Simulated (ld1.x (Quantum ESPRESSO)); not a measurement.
**Pseudopotential generation for lithium: PAW, PBEsol**

Task: generate the file, and judge it by its errors in other configurations, its logarithmic derivatives, its ghosts and its cutoff.

Program: ld1.x (Quantum ESPRESSO) 7.5. Reference atom: PBEsol, scalar-relativistic, spherical and spin-unpolarised. All values are calculated.

### 1 The atom and the settings

Typed settings, in words:

```json
{
 "element": "lithium (Li, Z = 3)",
 "type": "PAW",
 "frozen core": "none",
 "valence charge": "3",
 "reference configuration": "1s2 2s1 2p0",
 "partial waves": "1s (bound): rcut 0.90, rcutus 1.10 bohr; 2s (bound): rcut 0.90, rcutus 1.10 bohr; 2p (bound, empty): rcut 3.75, rcutus 4.70 bohr; 2p channel at 3 Ry: rcut 3.75, rcutus 4.70 bohr; 3d channel at 0.05 Ry: rcut 3.50, rcutus 4.30 bohr",
 "local potential": "all-electron potential smoothed inside 1.80 bohr (lloc = -1)",
 "core correction": "not asked for",
 "augmentation charge": "BESSEL, radius 0.65 bohr"
}
```

The outer shells as boxes (Hund's rule for the drawing; the calculation is spin-unpolarised):

```
1s [↑↓]
2s [↑ ]
2p [  ][  ][  ]
```

An earlier all-electron run gives the scale for the radii.

All-electron outer shells of the reference configuration (PBEsol, scalar-relativistic, ld1.x):

```tsv
shell	level (eV)	outermost node (bohr)	outermost maximum (bohr)
1s	-51.37	–	0.36
2s	-2.82	0.84	3.16
2p	-1.06	–	3.91
```

### 2 The generation run

Li.in

```
 &input
   title='Li', zed=3., rel=1, dft='PBESOL', iswitch=3,
   config='[He] 2s1 2p0 3d-2',
   nld=3, rlderiv=5.10, eminld=-6.0, emaxld=5.0, deld=0.02
 /
 &inputp
   pseudotype=3, lpaw=.true., tm=.true., lloc=-1, rcloc=1.80,
   nlcc=.false.,
   which_augfun='BESSEL', rmatch_augfun=0.65,
   file_pseudopw='Li.UPF', file_wfcaegen='ae.wfc', file_wfcncgen='nc.wfc', file_beta='beta', file_chi='chi', file_wfcusgen='us.wfc'
 /
5
1S  1  0   2.00   0.00  0.90  1.10  0.0
2S  2  0   1.00   0.00  0.90  1.10  0.0
2P  2  1   0.00   0.00  3.75  4.70  0.0
2P  2  1   0.00   3.00  3.75  4.70  0.0
3D  3  2  -2.00   0.05  3.50  4.30  0.0
 &test
   configts(1)='1s2 2s1 2p0'
 /
```

Command:

```bash
$ ld1.x < Li.in > Li.out
```

Output in Li.out (without the banner and most projector matrices):

```text
     Program LD1 v.7.5

     !!!!!!!!!!!!!!!!!!! WARNING !!!!!!!!!!!!!!!!!!!!!!!
     Message from routine ld1_readin:
     US requires at least two energies per channel 3D
     !!!!!!!!!!!!!!!!!!!!!!!!!!!!!!!!!!!!!!!!!!!!!!!!!!!
     --------------------------- All-electron run ----------------------------

     Li
     scalar relativistic calculation

     atomic number is  3.00
     dft =PBESOL   lsd =0 sic =0 latt =0  beta=0.20 tr2=1.0E-14
     Exchange-correlation= PBESOL
                           (   1   4  10   8   0   0   0)
     mesh =1017 r(mesh) =  99.62247 a.u. xmin = -7.00 dx = 0.01250
     1 Ry =  13.60569312 eV, c = 137.03599908

     n l     nl                  e(Ry)          e(Ha)          e(eV)
     1 0     1S 1( 2.00)        -3.7758        -1.8879       -51.3727
     2 0     2S 1( 1.00)        -0.2074        -0.1037        -2.8219
     2 1     2P 1( 0.00)        -0.0776        -0.0388        -1.0556

     final scf error:  4.1E-15 reached in  25 iterations

     Etot =     -14.775692 Ry,      -7.387846 Ha,    -201.033535 eV

     Ekin =      14.658805 Ry,       7.329402 Ha,     199.443199 eV
     Encl =     -34.025572 Ry,     -17.012786 Ha,    -462.941493 eV
     Eh   =       8.019745 Ry,       4.009872 Ha,     109.114184 eV
     Exc  =      -3.428669 Ry,      -1.714335 Ha,     -46.649425 eV

     normalization and overlap integrals

     s(1S/1S) =  1.000000  <r> =   0.5839  <r2> =    0.4685  r(max) =   0.3638
     s(2S/2S) =  1.000000  <r> =   3.9452  <r2> =   18.5119  r(max) =   3.1626
     s(2P/2P) =  1.000000  <r> =   5.0742  <r2> =   31.8037  r(max) =   3.9114

     ------------------------ End of All-electron run ------------------------

     --------------------- Generating PAW atomic setup --------------------

      Generating local potential from pseudized AE potential:
      Matching radius rcloc =   1.8000

      Local pseudo, rcloc= 1.780 Estimated cut-off energy=     7.14 Ry

      Computing core charge for PAW:
      Integrated core pseudo-charge :   0.00
      Wfc-us  1S rcutus= 1.107  Estimated cut-off energy=    41.44 Ry
      Wfc-us  2S rcutus= 1.107  Estimated cut-off energy=    88.57 Ry
      Wfc-us  2P rcutus= 4.718  Estimated cut-off energy=     3.44 Ry
      Wfc-us  2P rcutus= 4.718  Estimated cut-off energy=     3.87 Ry
      Wfc-us  3D rcutus= 4.269  Estimated cut-off energy=     5.67 Ry

     Required augmentation: BESSEL   radius:    0.650000
     Suggested rho cutoff for augmentation: 231.65 Ry

     Estimated PAW energy =  -14.775694 Ryd

     The PAW screened D coefficients
    -0.35767     0.00403     0.00000     0.00000     0.00000
     0.00403    -0.03840     0.00000     0.00000     0.00000
     0.00000     0.00000     0.00905    -0.14038     0.00000
     0.00000     0.00000    -0.14038     0.12375     0.00000
     0.00000     0.00000     0.00000     0.00000     0.00068

     The PAW descreened D coefficients (US)
     4.01765     0.05025     0.00000     0.00000     0.00000
     0.05025    -0.18269     0.00000     0.00000     0.00000
     0.00000     0.00000     0.59313     6.98012     0.00000
     0.00000     0.00000     6.98012   -19.19349     0.00000
     0.00000     0.00000     0.00000     0.00000    -0.06880

     ------------------- End of pseudopotential generation -------------------

     [... the all-electron block is printed once more ...]


     Computing logarithmic derivative in   5.11745
     Computing logarithmic derivative in   5.11745
     Computing the partial wave expansion
     R is outside the sphere for l=    0 j= 0.00
     R is outside the sphere for l=    0 j= 0.00
     R is outside the sphere for l=    1 j= 0.00
     R is outside the sphere for l=    1 j= 0.00
     R is outside the sphere for l=    2 j= 0.00

     ---------------------- Testing the pseudopotential ----------------------

     Li
     scalar relativistic calculation

     atomic number is  3.00   valence charge is  3.00
     dft = SLA  PW   PSX  PSC   lsd =0 sic =0 latt =0  beta=0.20 tr2=1.0E-14
     mesh =1017 r(mesh) =  99.62247 xmin = -7.00 dx = 0.01250

     n l     nl             e AE (Ry)        e PS (Ry)    De AE-PS (Ry)
     1 0     1S   1( 2.00)       -3.77582       -3.77580       -0.00002
     2 0     2S   1( 1.00)       -0.20741       -0.20741       -0.00000
     2 1     2P   1( 0.00)       -0.07758       -0.07759        0.00001

     eps = 1.2E-16  iter =  6

     Etot =     -14.775692 Ry,      -7.387846 Ha,    -201.033535 eV
     Etotps =   -14.775692 Ry,      -7.387846 Ha,    -201.033525 eV

     Ekin =      14.659080 Ry,       7.329540 Ha,     199.446942 eV
     Encl =     -34.025867 Ry,     -17.012934 Ha,    -462.945505 eV
     Ehrt =       8.019787 Ry,       4.009894 Ha,     109.114767 eV
     Ecxc =      -3.428692 Ry,      -1.714346 Ha,     -46.649729 eV

     ---------------------- End of pseudopotential test ----------------------
```

Wall time 1.4 s (1 thread of Neoverse-V1, shared host). (Generation and the later configuration tests together.)

All-electron and pseudo partial waves u(r) = r·R(r), from the program's wave files:

```csv
r (bohr),2s AE,2s PS
0.235,-0.1794,-0.2170
0.470,-0.1538,-0.2292
0.705,-0.0611,-0.0901
0.940,0.0470,0.0457
1.175,0.1499,0.1499
1.410,0.2401,0.2401
1.645,0.3156,0.3156
1.880,0.3778,0.3778
2.115,0.4277,0.4277
2.350,0.4653,0.4653
2.585,0.4915,0.4915
2.820,0.5078,0.5078
3.055,0.5153,0.5153
3.290,0.5155,0.5155
3.525,0.5094,0.5094
3.760,0.4982,0.4982
3.995,0.4828,0.4828
4.230,0.4643,0.4643
4.465,0.4433,0.4433
4.700,0.4206,0.4206
4.935,0.3969,0.3969
5.170,0.3727,0.3727
5.405,0.3486,0.3486
5.640,0.3248,0.3248
5.875,0.3017,0.3017
6.110,0.2795,0.2795
```

### 3 Testing the new file in other configurations

Li.test.in

```
 &input
   title='Li', zed=3., rel=1, dft='PBESOL', iswitch=2,
   config='[He] 2s1 2p0 3d-2'
 /
 &test
   file_pseudo='Li.UPF', nconf=5,
   configts(1)='1s2 2s1 2p0',
   configts(2)='1s2 2s0 2p0',
   configts(3)='1s2 2s0.5 2p0',
   configts(4)='1s2 2s0 2p1',
   configts(5)='1s1 2s1 2p0'
 /
```

Command:

```bash
$ ld1.x < Li.test.in > Li.test.out
```

Li.test.out, the pseudopotential blocks, each with the warnings that came before it:

```text
     ---------------------- Testing the pseudopotential ----------------------

     Li
     scalar relativistic calculation

     atomic number is  3.00   valence charge is  3.00
     dft =SLA  PW   PSX  PSC   lsd =0 sic =0 latt =0  beta=0.20 tr2=1.0E-14
     mesh =1017 r(mesh) =  99.62247 xmin = -7.00 dx = 0.01250

     n l     nl             e AE (Ry)        e PS (Ry)    De AE-PS (Ry)
     1 0     1S   1( 2.00)       -3.77582       -3.77580       -0.00002
     2 0     2S   1( 1.00)       -0.20741       -0.20741       -0.00000
     2 1     2P   1( 0.00)       -0.07758       -0.07759        0.00001

     eps = 7.9E-16  iter =  6

     Etot =     -14.775692 Ry,      -7.387846 Ha,    -201.033535 eV
     Etotps =   -14.775692 Ry,      -7.387846 Ha,    -201.033524 eV

     Ekin =      14.659081 Ry,       7.329541 Ha,     199.446963 eV
     Encl =     -34.025869 Ry,     -17.012934 Ha,    -462.945527 eV
     Ehrt =       8.019788 Ry,       4.009894 Ha,     109.114770 eV
     Ecxc =      -3.428692 Ry,      -1.714346 Ha,     -46.649731 eV

     ---------------------- End of pseudopotential test ----------------------

     ---------------------- Testing the pseudopotential ----------------------

     Li
     scalar relativistic calculation

     atomic number is  3.00   valence charge is  3.00
     dft =SLA  PW   PSX  PSC   lsd =0 sic =0 latt =0  beta=0.20 tr2=1.0E-14
     mesh =1017 r(mesh) =  99.62247 xmin = -7.00 dx = 0.01250

     n l     nl             e AE (Ry)        e PS (Ry)    De AE-PS (Ry)
     1 0     1S   1( 2.00)       -4.39848       -4.41913        0.02065  !
     2 0     2S   1( 0.00)       -0.49155       -0.49253        0.00098
     2 1     2P   1( 0.00)       -0.34235       -0.30609       -0.03627  !

     eps = 2.4E-15  iter = 14

     Etot =     -14.394465 Ry,      -7.197232 Ha,    -195.846671 eV
     Etotps =   -14.394173 Ry,      -7.197086 Ha,    -195.842696 eV
     dEtot_ae =       0.381227 Ry
     dEtot_ps =       0.381519 Ry,   Delta E=      -0.000291 Ry

     Ekin =      14.019035 Ry,       7.009517 Ha,     190.738683 eV
     Encl =     -31.731695 Ry,     -15.865847 Ha,    -431.731703 eV
     Ehrt =       6.482028 Ry,       3.241014 Ha,      88.192481 eV
     Ecxc =      -3.163540 Ry,      -1.581770 Ha,     -43.042157 eV

     ---------------------- End of pseudopotential test ----------------------

     ---------------------- Testing the pseudopotential ----------------------

     Li
     scalar relativistic calculation

     atomic number is  3.00   valence charge is  3.00
     dft =SLA  PW   PSX  PSC   lsd =0 sic =0 latt =0  beta=0.20 tr2=1.0E-14
     mesh =1017 r(mesh) =  99.62247 xmin = -7.00 dx = 0.01250

     n l     nl             e AE (Ry)        e PS (Ry)    De AE-PS (Ry)
     1 0     1S   1( 2.00)       -4.06040       -4.06825        0.00785  !
     2 0     2S   1( 0.50)       -0.38573       -0.38592        0.00019
     2 1     2P   1( 0.00)       -0.24021       -0.23665       -0.00356

     eps = 5.3E-15  iter = 14

     Etot =     -14.627730 Ry,      -7.313865 Ha,    -199.020408 eV
     Etotps =   -14.627696 Ry,      -7.313848 Ha,    -199.019940 eV
     dEtot_ae =       0.147962 Ry
     dEtot_ps =       0.147996 Ry,   Delta E=      -0.000034 Ry

     Ekin =      14.409655 Ry,       7.204828 Ha,     196.053345 eV
     Encl =     -33.004933 Ry,     -16.502466 Ha,    -449.054989 eV
     Ehrt =       7.260989 Ry,       3.630495 Ha,      98.790789 eV
     Ecxc =      -3.293407 Ry,      -1.646704 Ha,     -44.809085 eV

     ---------------------- End of pseudopotential test ----------------------

     Warning: n=1, l=0 expected 0 nodes, found 1
     ---------------------- Testing the pseudopotential ----------------------

     Li
     scalar relativistic calculation

     atomic number is  3.00   valence charge is  3.00
     dft =SLA  PW   PSX  PSC   lsd =0 sic =0 latt =0  beta=0.20 tr2=1.0E-14
     mesh =1017 r(mesh) =  99.62247 xmin = -7.00 dx = 0.01250

     n l     nl             e AE (Ry)        e PS (Ry)    De AE-PS (Ry)
     1 0     1S   1( 2.00)       -3.88982       -3.90662        0.01680  !
     2 0     2S   1( 0.00)       -0.24174       -0.24800        0.00625  !
     2 1     2P   1( 1.00)       -0.11304       -0.11656        0.00353

     eps = 1.2E-15  iter = 40

     Etot =     -14.646250 Ry,      -7.323125 Ha,    -199.272389 eV
     Etotps =   -14.646051 Ry,      -7.323026 Ha,    -199.269680 eV
     dEtot_ae =       0.129442 Ry
     dEtot_ps =       0.129640 Ry,   Delta E=      -0.000198 Ry

     Ekin =      14.557645 Ry,       7.278823 Ha,     198.066852 eV
     Encl =     -33.538214 Ry,     -16.769107 Ha,    -456.310654 eV
     Ehrt =       7.701418 Ry,       3.850709 Ha,     104.783131 eV
     Ecxc =      -3.366900 Ry,      -1.683450 Ha,     -45.809009 eV

     ---------------------- End of pseudopotential test ----------------------

     ---------------------- Testing the pseudopotential ----------------------

     Li
     scalar relativistic calculation

     atomic number is  3.00   valence charge is  3.00
     dft =SLA  PW   PSX  PSC   lsd =0 sic =0 latt =0  beta=0.20 tr2=1.0E-14
     mesh =1017 r(mesh) =  99.62247 xmin = -7.00 dx = 0.01250

     n l     nl             e AE (Ry)        e PS (Ry)    De AE-PS (Ry)
     1 0     1S   1( 1.00)       -6.26168       -6.34740        0.08572  !
     2 0     2S   1( 1.00)       -0.90327       -0.91618        0.01292  !
     2 1     2P   1( 0.00)       -0.73414       -0.58054       -0.15360  !

     eps = 2.5E-15  iter = 70

     Etot =      -9.794162 Ry,      -4.897081 Ha,    -133.256363 eV
     Etotps =    -9.676115 Ry,      -4.838058 Ha,    -131.650257 eV
     dEtot_ae =       4.981530 Ry
     dEtot_ps =       5.099576 Ry,   Delta E=      -0.118046 Ry

     Ekin =       6.310200 Ry,       3.155100 Ha,      85.854649 eV
     Encl =     -17.282570 Ry,      -8.641285 Ha,    -235.141347 eV
     Ehrt =       2.864576 Ry,       1.432288 Ha,      38.974537 eV
     Ecxc =      -1.568321 Ry,      -0.784161 Ha,     -21.338095 eV

     ---------------------- End of pseudopotential test ----------------------
```

Excitation and ionisation energies from 1s2 2s1 2p0, with the error of the potential. A star marks tests that logged a warning.

```csv
valence configuration,charge,ΔE all-electron (eV),error AE − PS (meV)
1s2 2s0 2p0,+1,5.187,-4.0
1s2 2s0.5 2p0,+0.5,2.013,-0.5
1s2 2s0 2p1 *,0,1.761,-2.7
1s1 2s1 2p0,+1,67.777,-1606
```

### 4 Does it scatter like the atom?

Taken from the files of the generation run. The phase is arctan(r·u′/u) with u = r·R, unwrapped, with energies in Ry. A pole is an energy at which the radial function vanishes at the test radius. The pseudo phase is shifted by a multiple of π to meet the all-electron one at the reference energy. Levels narrower than the energy grid can be missing from the poles. Left out: s, d, where the overlap operator is not positive , so their phases aren't trusted. The last column is the largest difference on the grid between −1 and +1 Ry.

| channel | radius (bohr) | reference (Ry) | poles AE | poles PS | window around the reference with phases within 0.05 rad (Ry) | largest difference near zero (rad) |
| --- | --- | --- | --- | --- | --- | --- |
| p | 5.12 | -0.08 | 0.15, 1.40, 3.44 | -2.62, 0.28, 3.33 | -0.1 to 0.0 | 2.173 |

Phases (rad) along the scan:

| E (Ry) | p AE | p PS |
| --- | --- | --- |
| -6.00 | 1.490 | 4.631 |
| -5.48 | 1.486 | 4.627 |
| -4.96 | 1.482 | 4.623 |
| -4.44 | 1.477 | 4.617 |
| -3.92 | 1.470 | 4.609 |
| -3.40 | 1.463 | 4.597 |
| -2.88 | 1.453 | 4.557 |
| -2.36 | 1.440 | 1.473 |
| -1.84 | 1.421 | 1.441 |
| -1.32 | 1.391 | 1.413 |
| -0.80 | 1.329 | 1.359 |
| -0.28 | 1.025 | 1.082 |
| 0.24 | -1.666 | -1.550 |
| 0.76 | -3.882 | -1.709 |
| 1.28 | -4.674 | -1.851 |
| 1.80 | -4.838 | -2.459 |
| 2.32 | -6.320 | -4.325 |
| 2.84 | -7.738 | -4.601 |
| 3.36 | -7.843 | -4.720 |
| 3.88 | -7.913 | -5.579 |
| 4.40 | -8.059 | -7.749 |
| 4.92 | -10.503 | -7.821 |

### 5 Plane-wave convergence, by spherical Bessel functions

A separate test, outside the generator: the pseudo-atom's Hamiltonian at the reference potential is diagonalised in spherical Bessel functions j_l(qr) that vanish at 20 bohr, with q² up to the cutoff.

No cutoffs are read. The overlap operator is not positive in s, d (lowest eigenvalue -22.292), so the test is not defined there. Ghost test: ghost state, bound below the all-electron valence or empty levels of the same l: p at -36.2 eV (s, d not tested).

### 6 Outcome

| quantity | value |
| --- | --- |
| cutoffs | not determined |
| bound ghosts | p at -36.17 eV |
| largest test error (AE − PS) | -1606 meV, for 1s1 2s1 2p0 |
| largest phase difference near zero energy, channels read | 2.173 rad |
| lowest eigenvalue of the overlap (Bessel basis) | -22.292 (d) |

**Reading.** It has a bound ghost (p), a state that the atom doesn't have, and that rules the file out. The overlap operator is not positive definite in s, d, so a plane-wave run would break down once the basis is large enough. By total energies transferability is poor: the largest error is 1606 meV on 67.8 eV, for 1s1 2s1 2p0. That test lies far up in energy; among those under 40 eV, nearer to bonding, the largest error is 4.0 meV. No cutoffs are read. Near zero energy the largest phase difference among the channels read is 2.17 rad, in the p channel. All of this concerns the isolated atom, not yet a solid.
